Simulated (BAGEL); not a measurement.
**HF/6-31G(d) (density fitting with qzvpp-jkfit, spherical functions) run of C2H4O2Si (SMILES O[SiH]1C=CO1)**

What is the energy change on altering one bond length of C2H4O2Si at HF/6-31G* (density fitting with qzvpp-jkfit, spherical functions)? 

Program for the calculation: BAGEL 1.2.2.

3 further runs of the same task are left out: 3 set aside as unsound or not needed.

### 1 Starting point

C2H4O2Si: 9 atoms, total charge 0, spin state singlet. As SMILES, `O[SiH]1C=CO1`. Geometry: relaxed at GFN2-xTB. This is one conformer, not always the lowest.

Bond lengths: O1–Si2 1.614 Å, Si2–C3 1.890 Å, C3–C4 1.333 Å, Si2–O5 1.711 Å, C4–O5 1.381 Å, O1–H6 0.955 Å, Si2–H7 1.442 Å, C3–H8 1.071 Å, C4–H9 1.076 Å. Some angles: O1–Si2–C3 125.1°, O1–Si2–O5 113.7°, C3–Si2–O5 74.7°, Si2–C3–C4 85.8°, C3–C4–O5 107.6°, Si2–O5–C4 91.8°, O1–Si2–H7 105.8°, C3–Si2–H7 120.9°, O5–Si2–H7 112.6°, Si2–O1–H6 121.2°.

### 2 The energy at HF/6-31G(d) (density fitting with qzvpp-jkfit, spherical functions)

Input file hf.json:

```json
{ "bagel": [

{
  "title": "molecule",
  "basis": "6-31gs.json",
  "df_basis": "qzvpp-jkfit",
  "angstrom": true,
  "geometry": [
    { "atom": "O", "xyz": [      -0.243540,       1.671680,       1.338390 ] },
    { "atom": "Si", "xyz": [       0.263790,       0.856590,       0.040660 ] },
    { "atom": "C", "xyz": [       0.713060,      -0.979520,       0.016470 ] },
    { "atom": "C", "xyz": [      -0.378020,      -1.135350,      -0.733540 ] },
    { "atom": "O", "xyz": [      -0.997300,       0.094790,      -0.828980 ] },
    { "atom": "H", "xyz": [      -0.963080,       1.347620,       1.876610 ] },
    { "atom": "H", "xyz": [       0.993230,       1.809170,      -0.759750 ] },
    { "atom": "H", "xyz": [       1.460340,      -1.699680,       0.282000 ] },
    { "atom": "H", "xyz": [      -0.848480,      -1.965300,      -1.231860 ] }
  ]
},

{
  "title": "hf"
},

{
  "title": "print",
  "file": "orbitals.molden",
  "orbitals": true
}

]}
```

The basis set 6-31G* is read from a file made from the Basis Set Exchange's data (not shown).

Launch:

```bash
$ BAGEL_NUM_THREADS=1 BAGEL hf.json > hf.out
```

What it wrote:

```text
* using 1 threads per process

  ===============================================================
  ===============================================================

  *** Geometry ***

  { "atom" : "O", "xyz" : [     -0.460224,      3.159017,      2.529191 ] },
  { "atom" : "Si", "xyz" : [      0.498491,      1.618721,      0.076836 ] },
  { "atom" : "C", "xyz" : [      1.347488,     -1.851025,      0.031124 ] },
  { "atom" : "C", "xyz" : [     -0.714354,     -2.145501,     -1.386190 ] },
  { "atom" : "O", "xyz" : [     -1.884624,      0.179127,     -1.566545 ] },
  { "atom" : "H", "xyz" : [     -1.819957,      2.546633,      3.546279 ] },
  { "atom" : "H", "xyz" : [      1.876933,      3.418836,     -1.435719 ] },
  { "atom" : "H", "xyz" : [      2.759643,     -3.211930,      0.532903 ] },
  { "atom" : "H", "xyz" : [     -1.603395,     -3.713879,     -2.327878 ] },

  Number of auxiliary basis functions:      504

  Since a DF basis is specified, we compute 2- and 3-index integrals:
    o Being stored without compression. Storage requirement is 0.027 GB

  Number of basis functions:       82
  Number of electrons      :       46

    * METHOD: MOLECULE                             0.22

  *** RHF ***

  === Nuclear Repulsion ===
   228.0241248989

      * DIIS with orbital gradients will be used.

  === RHF iteration (6-31gs.json) ===
      0       -516.45137565          0.02261199           0.06
      1       -516.63584117          0.01387368           0.05
      2       -516.72566891          0.00189768           0.05
      3       -516.72765399          0.00067627           0.05
      4       -516.72792130          0.00014137           0.05
      5       -516.72793398          0.00004836           0.05
      6       -516.72793597          0.00002170           0.05
      7       -516.72793648          0.00000526           0.05
      8       -516.72793651          0.00000286           0.05
      9       -516.72793651          0.00000081           0.05
     10       -516.72793651          0.00000041           0.05
     11       -516.72793651          0.00000015           0.05
     12       -516.72793651          0.00000007           0.05
     13       -516.72793651          0.00000003           0.05
     14       -516.72793651          0.00000001           0.05
     15       -516.72793651          0.00000001           0.05
    * SCF iteration converged.

    * Permanent dipole moment:
           (   -0.059209,     0.509152,    -0.363186) a.u.

    * METHOD: HF                                   1.01

    * METHOD: PRINT                                0.01

  ===============================================================
```

Wall time 1.4 s (1 thread of Arm Neoverse V2, shared host); peak memory 0.12 GiB.

### 3 The distorted shape at the same level

Input file calc.json:

```json
{ "bagel": [

{
  "title": "molecule",
  "basis": "6-31gs.json",
  "df_basis": "qzvpp-jkfit",
  "angstrom": "true",
  "geometry": [
    { "atom": "O", "xyz": [   -0.319637,    1.793940,    1.533044 ] },
    { "atom": "Si", "xyz": [    0.263790,    0.856590,    0.040660 ] },
    { "atom": "C", "xyz": [    0.713060,   -0.979520,    0.016470 ] },
    { "atom": "C", "xyz": [   -0.378020,   -1.135350,   -0.733540 ] },
    { "atom": "O", "xyz": [   -0.997300,    0.094790,   -0.828980 ] },
    { "atom": "H", "xyz": [   -1.039177,    1.469880,    2.071264 ] },
    { "atom": "H", "xyz": [    0.993230,    1.809170,   -0.759750 ] },
    { "atom": "H", "xyz": [    1.460340,   -1.699680,    0.282000 ] },
    { "atom": "H", "xyz": [   -0.848480,   -1.965300,   -1.231860 ] }
  ]
},
{ "title": "hf" },
{ "title": "print", "file": "orbitals.molden", "orbitals": "true" }

]}
```

The basis set 6-31G* is read from a file made from the Basis Set Exchange's data (not shown).

Launch:

```bash
$ BAGEL_NUM_THREADS=1 BAGEL calc.json > calc.out
```

What it wrote:

```text
* using 1 threads per process

  ===============================================================
  ===============================================================

  *** Geometry ***

  { "atom" : "O", "xyz" : [     -0.604026,      3.390055,      2.897033 ] },
  { "atom" : "Si", "xyz" : [      0.498491,      1.618721,      0.076836 ] },
  { "atom" : "C", "xyz" : [      1.347488,     -1.851025,      0.031124 ] },
  { "atom" : "C", "xyz" : [     -0.714354,     -2.145501,     -1.386190 ] },
  { "atom" : "O", "xyz" : [     -1.884624,      0.179127,     -1.566545 ] },
  { "atom" : "H", "xyz" : [     -1.963760,      2.777671,      3.914122 ] },
  { "atom" : "H", "xyz" : [      1.876933,      3.418836,     -1.435719 ] },
  { "atom" : "H", "xyz" : [      2.759643,     -3.211930,      0.532903 ] },
  { "atom" : "H", "xyz" : [     -1.603395,     -3.713879,     -2.327878 ] },

  Number of auxiliary basis functions:      504

  Since a DF basis is specified, we compute 2- and 3-index integrals:
    o Being stored without compression. Storage requirement is 0.027 GB

  Number of basis functions:       82
  Number of electrons      :       46

    * METHOD: MOLECULE                             0.22

  *** RHF ***

  === Nuclear Repulsion ===
   220.7139616199

      * DIIS with orbital gradients will be used.

  === RHF iteration (6-31gs.json) ===
      0       -516.39618473          0.02370958           0.06
      1       -516.58393754          0.01556494           0.05
      2       -516.70013864          0.00200067           0.05
      3       -516.70243683          0.00066358           0.05
      4       -516.70271540          0.00013606           0.05
      5       -516.70273025          0.00004939           0.05
      6       -516.70273254          0.00002442           0.05
      7       -516.70273322          0.00000567           0.05
      8       -516.70273324          0.00000333           0.05
      9       -516.70273325          0.00000087           0.05
     10       -516.70273325          0.00000042           0.05
     11       -516.70273325          0.00000017           0.05
     12       -516.70273325          0.00000007           0.05
     13       -516.70273325          0.00000003           0.05
     14       -516.70273325          0.00000001           0.05
     15       -516.70273325          0.00000001           0.05
    * SCF iteration converged.

    * Permanent dipole moment:
           (   -0.212674,     0.769266,     0.025270) a.u.

    * METHOD: HF                                   1.01

    * METHOD: PRINT                                0.01

  ===============================================================
```

Run time: 1.4 s. Hardware: 1 thread of Arm Neoverse V2, shared host; peak memory 0.12 GiB.

### 4 Summary of results

At HF/6-31G* (density fitting with qzvpp-jkfit, spherical functions):

| quantity | value |
| --- | --- |
| first shape: total energy | -516.72794 Eh |
| first shape: dipole moment | 1.60 D |
| first shape: HOMO energy | -9.37 eV |
| first shape: LUMO energy | 4.01 eV |
| first shape: HOMO–LUMO gap | 13.38 eV |
| distorted shape: total energy | -516.70273 Eh |
| distorted shape: dipole moment | 2.03 D |
| distorted shape: HOMO energy | -9.65 eV |
| distorted shape: LUMO energy | 3.62 eV |
| distorted shape: HOMO–LUMO gap | 13.27 eV |
| energy change with the O1–Si2 bond stretched from 1.614 to 1.856 Å | 0.686 eV |

**Reading.** With the O1–Si2 bond stretched from 1.614 to 1.856 Å the energy rises by 0.69 eV (66.2 kJ/mol). The first shape isn't relaxed at this level, so the change isn't measured from a minimum.
